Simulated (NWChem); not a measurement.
|  | SMILES | formula | geometry optimised at |
|---|---|---|---|
| A | [OH][Al]([OH])[Br] | AlH2O2Br | B3LYP/6-31G* (spherical d) |
| B | [SiH3]C#CC | C3H6Si | PBE0/def2-SVP |
| C | [CH3][La]([CH3])[F] | C2H6FLa | PBE0/def2-SVP |
| D | [SiH3][SiH2][SiH2]F | Si3H7F | PBE0/def2-SVP |

### Question
Rank by dipole moment, lowest first, as NWChem gives it at PBE/def2-SVP; def2 core potentials past Kr. Flexible species stand in one conformer each, which need not be the lowest.

### Answer
A (0.82 D), D (1.17 D), B (1.62 D), C (4.62 D)
